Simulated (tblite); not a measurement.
**CdN2H4 (SMILES [NH2][Cd][NH2]): GFN1-xTB**

What is the electronic atomisation energy of CdN2H4 at GFN1-xTB? The job is set up through a Python script.

The results are computed with tblite 0.8.0.

11 further runs of the same task are left out: 11 set aside as unsound or not needed.

### Step 1. Starting point

CdN2H4 has 7 atoms, charge 0, and is taken as a singlet. SMILES: `[NH2][Cd][NH2]`. Geometry: a GFN1-xTB relaxation, a rough one for these elements and not checked as a minimum.

Bond lengths: Cd1–N2 2.143 Å, Cd1–N5 2.145 Å, N2–H3 1.015 Å, N2–H4 1.016 Å, N5–H6 1.016 Å, N5–H7 1.014 Å. Angles: N2–Cd1–N5 127.8°, Cd1–N2–H3 108.3°, Cd1–N2–H4 101.6°, Cd1–N5–H6 102.2°, Cd1–N5–H7 108.3°, H3–N2–H4 105.2°, H6–N5–H7 105.2°.

### Step 2. Energy and gradient at GFN1-xTB

Input file geom.xyz:

```xyz
7
Cd(NH2)2
Cd    -0.445920     0.515080     0.000100
N      0.394680     0.018690     1.908240
H      0.077450     0.706090     2.583790
H     -0.108420    -0.833400     2.138610
N     -0.028080    -0.395410    -1.896570
H      0.834410     0.065990    -2.171800
H     -0.724110    -0.077040    -2.562370
```

Input file calc.py:

```python
import json
import numpy as np
from tblite.interface import Calculator
from tblite.interface import symbols_to_numbers

symbols = list(map(str, np.loadtxt("geom.xyz", skiprows=2, usecols=0, dtype=str, ndmin=1)))
numbers = np.array(symbols_to_numbers(symbols))
positions = np.loadtxt("geom.xyz", skiprows=2, usecols=(1, 2, 3), ndmin=2) / 0.529177210903

tb = Calculator("GFN1-xTB", numbers, positions, charge=0, uhf=0)
tb.set("verbosity", 0)
tb.set("accuracy", 0.1)
tb.add("spin-polarization", 1.0)
wfn = tb.singlepoint()

print(f"total energy: {wfn.get('energy') * 27.211386:.8f} eV")
eps = np.atleast_2d(wfn.get("orbital-energies")) * 27.211386
occ = np.atleast_2d(wfn.get("orbital-occupations"))
filled = occ.sum(axis=0) if eps.shape[0] == 1 else occ[0]
homo = np.nonzero(filled > 0.5)[0].max()
print(f"HOMO {eps[0, homo]:.4f} eV")
if homo + 1 < eps.shape[1]:
    print(f"LUMO {eps[0, homo + 1]:.4f} eV, gap {eps[0, homo + 1] - eps[0, homo]:.4f} eV")
mu = wfn.get("dipole") * 2.541746
print(f"Dipole moment: {np.linalg.norm(mu):.4f} D, components " + " ".join(f"{c:.4f}" for c in mu))
q = wfn.get("charges")
g = wfn.get("gradient")
print("atom     charge      dE/dx        dE/dy        dE/dz   (Eh/bohr)")
for i, s in enumerate(symbols):
    print(f"{s:<2}{i + 1:<3} {q[i]:9.4f} {g[i, 0]:12.7f} {g[i, 1]:12.7f} {g[i, 2]:12.7f}")
print(f"gradient norm {np.linalg.norm(g):.6f} Eh/bohr")
out = {k: np.asarray(wfn.get(k)).tolist() for k in ("energy", "gradient", "charges", "dipole", "orbital-energies", "orbital-occupations")}
out.update(symbols=symbols, positions=(positions * 0.529177210903).tolist())
json.dump(out, open("results.json", "w"))
```

Command:

```sh
$ python calc.py
```

Log:

```text
total energy: -254.05392692 eV
HOMO -9.6214 eV
LUMO -7.3574 eV, gap 2.2640 eV
Dipole moment: 4.1160 D, components -2.8522 2.9666 -0.0756
atom     charge      dE/dx        dE/dy        dE/dz   (Eh/bohr)
Cd1      0.4177    0.0000036    0.0000502    0.0000929
N 2     -0.5645    0.0000852    0.0000473   -0.0001133
H 3      0.1750   -0.0001496    0.0000307    0.0000397
H 4      0.1810    0.0000647   -0.0000906    0.0000103
N 5     -0.5649   -0.0003123   -0.0000394    0.0000444
H 6      0.1806    0.0002305   -0.0000204   -0.0001038
H 7      0.1750    0.0000779    0.0000222    0.0000298
gradient norm 0.000494 Eh/bohr
```

It took 0.21 s on 1 thread of Intel Xeon at 2.70GHz, shared host.

### Step 3. The Cd atom: the energy at GFN1-xTB

Input file xtb_job.py:

```python
import json
import numpy as np
from tblite.interface import Calculator

symbols = ["Cd"]
numbers = np.array([48])
positions = np.array([  # bohr
    [0.000000, 0.000000, 0.000000],
])

tb = Calculator("GFN1-xTB", numbers, positions, charge=0, uhf=0)
tb.set("accuracy", 0.1)
wfn = tb.singlepoint()

print(f"Total energy: {wfn.get('energy') * 2625.4996:.8f} kJ/mol")
eps = np.atleast_2d(wfn.get("orbital-energies")) * 27.211386
occ = np.atleast_2d(wfn.get("orbital-occupations"))
filled = occ.sum(axis=0) if eps.shape[0] == 1 else occ[0]
homo = np.nonzero(filled > 0.5)[0].max()
print("  MO   occupation   energy/eV")
for i in range(max(0, homo - 4), min(eps.shape[1], homo + 5)):
    print(f"{i + 1:4d} {filled[i]:10.4f} {eps[0, i]:12.4f}")
mu = wfn.get("dipole") * 2.541746
print(f"Dipole moment: {np.linalg.norm(mu):.4f} D, components " + " ".join(f"{c:.4f}" for c in mu))
q = wfn.get("charges")
print("Charges:", " ".join(f"{s}{i + 1}={c:+.4f}" for i, (s, c) in enumerate(zip(symbols, q))))
out = {k: np.asarray(wfn.get(k)).tolist() for k in ("energy", "gradient", "charges", "dipole", "orbital-energies", "orbital-occupations")}
out.update(symbols=symbols, positions=(positions * 0.529177210903).tolist())
json.dump(out, open("results.json", "w"))
```

Run the same way, it converges to -0.88928 Eh (log not shown).

### Step 4. The H atom: a single-point energy at GFN1-xTB

Input file geom.xyz:

```xyz
1

H      0.000000     0.000000     0.000000
```

Input file script.py:

```python
# GFN1-xTB single point
import json
import numpy as np
from tblite.interface import Calculator
from tblite.interface import symbols_to_numbers

symbols = list(map(str, np.loadtxt("geom.xyz", skiprows=2, usecols=0, dtype=str, ndmin=1)))
numbers = np.array(symbols_to_numbers(symbols))
positions = np.loadtxt("geom.xyz", skiprows=2, usecols=(1, 2, 3), ndmin=2) / 0.52917721

calc = Calculator("GFN1-xTB", numbers, positions, charge=0, uhf=1)
calc.set("verbosity", 0)
calc.set("accuracy", 0.1)
calc.add("spin-polarization", 1.0)
result = calc.singlepoint()

print(f"Total energy: {result.get('energy') * 627.5095:.8f} kcal/mol")
eps = np.atleast_2d(result.get("orbital-energies")) * 27.211386
occ = np.atleast_2d(result.get("orbital-occupations"))
filled = occ.sum(axis=0) if eps.shape[0] == 1 else occ[0]
homo = np.nonzero(filled > 0.5)[0].max()
print(f"HOMO {eps[0, homo]:.4f} eV")
if homo + 1 < eps.shape[1]:
    print(f"LUMO {eps[0, homo + 1]:.4f} eV, gap {eps[0, homo + 1] - eps[0, homo]:.4f} eV")
mu = result.get("dipole") * 2.541746
print(f"|mu|: {np.linalg.norm(mu):.4f} D, components " + " ".join(f"{c:.4f}" for c in mu))
q = result.get("charges")
print("Charges:", " ".join(f"{s}{i + 1}={c:+.4f}" for i, (s, c) in enumerate(zip(symbols, q))))
out = {k: np.asarray(result.get(k)).tolist() for k in ("energy", "gradient", "charges", "dipole", "orbital-energies", "orbital-occupations")}
out.update(symbols=symbols, positions=(positions * 0.529177210903).tolist())
json.dump(out, open("results.json", "w"))
```

Run the same way, it converges to -0.43724 Eh (log not shown).

### Step 5. The N atom: a single-point energy at GFN1-xTB

Input file calc.py:

```python
import json
import numpy as np
from tblite.interface import Calculator

symbols = ["N"]
numbers = np.array([7])
positions = np.array([
    [0.000000, 0.000000, 0.000000],
]) / 0.52917721

calculator = Calculator("GFN1-xTB", numbers, positions, charge=0, uhf=3)
calculator.set("verbosity", 0)
calculator.set("accuracy", 0.1)
calculator.add("spin-polarization", 1.0)
res = calculator.singlepoint()

print(f"total energy: {res.get('energy') * 2625.4996:.8f} kJ/mol")
eps = np.atleast_2d(res.get("orbital-energies")) * 27.211386
occ = np.atleast_2d(res.get("orbital-occupations"))
filled = occ.sum(axis=0) if eps.shape[0] == 1 else occ[0]
homo = np.nonzero(filled > 0.5)[0].max()
print("  MO   occupation   energy/eV")
for i in range(max(0, homo - 4), min(eps.shape[1], homo + 5)):
    print(f"{i + 1:4d} {filled[i]:10.4f} {eps[0, i]:12.4f}")
mu = res.get("dipole") * 2.541746
print(f"dipole: {np.linalg.norm(mu):.4f} D, components " + " ".join(f"{c:.4f}" for c in mu))
q = res.get("charges")
print("Charges:", " ".join(f"{s}{i + 1}={c:+.4f}" for i, (s, c) in enumerate(zip(symbols, q))))
out = {k: np.asarray(res.get(k)).tolist() for k in ("energy", "gradient", "charges", "dipole", "orbital-energies", "orbital-occupations")}
out.update(symbols=symbols, positions=(positions * 0.529177210903).tolist())
json.dump(out, open("results.json", "w"))
```

Command:

```sh
$ python calc.py
```

Log:

```text
total energy: -7902.18384479 kJ/mol
  MO   occupation   energy/eV
   1     1.0000     -22.3029
   2     1.0000     -14.9669
   3     1.0000     -14.9669
   4     1.0000     -14.9669
dipole: 0.0000 D, components 0.0000 0.0000 0.0000
Charges: N1=+0.0000
```

Wall time 0.17 s (1 thread of Intel Xeon at 2.70GHz, shared host).

### Step 6. Summary of results

At GFN1-xTB:

```
                                     quantity        value
                       molecule: total energy  -9.33631 Eh
                      molecule: dipole moment       4.12 D
                        molecule: HOMO energy     -9.62 eV
                        molecule: LUMO energy     -7.36 eV
                      molecule: HOMO–LUMO gap      2.26 eV
           molecule: largest force on an atom   0.016 eV/Å
                        Cd atom: total energy  -0.88928 Eh
                       Cd atom: dipole moment       0.00 D
                         Cd atom: HOMO energy    -12.10 eV
                         Cd atom: LUMO energy     -3.86 eV
                       Cd atom: HOMO–LUMO gap      8.24 eV
            Cd atom: largest force on an atom   0.000 eV/Å
                         H atom: total energy  -0.43724 Eh
                        H atom: dipole moment       0.00 D
H atom: HOMO energy (as the program lists it)    -12.87 eV
             H atom: largest force on an atom   0.000 eV/Å
                         N atom: total energy  -3.00978 Eh
                        N atom: dipole moment       0.00 D
N atom: HOMO energy (as the program lists it)    -14.97 eV
             N atom: largest force on an atom   0.000 eV/Å
                electronic atomisation energy    18.463 eV
```

Taking the molecule apart into free atoms costs 18.46 eV (1781 kJ/mol), before zero-point energy and without spin-orbit coupling. Tight-binding and semi-empirical models aren't fitted to free atoms, so this value can be far from the true one.
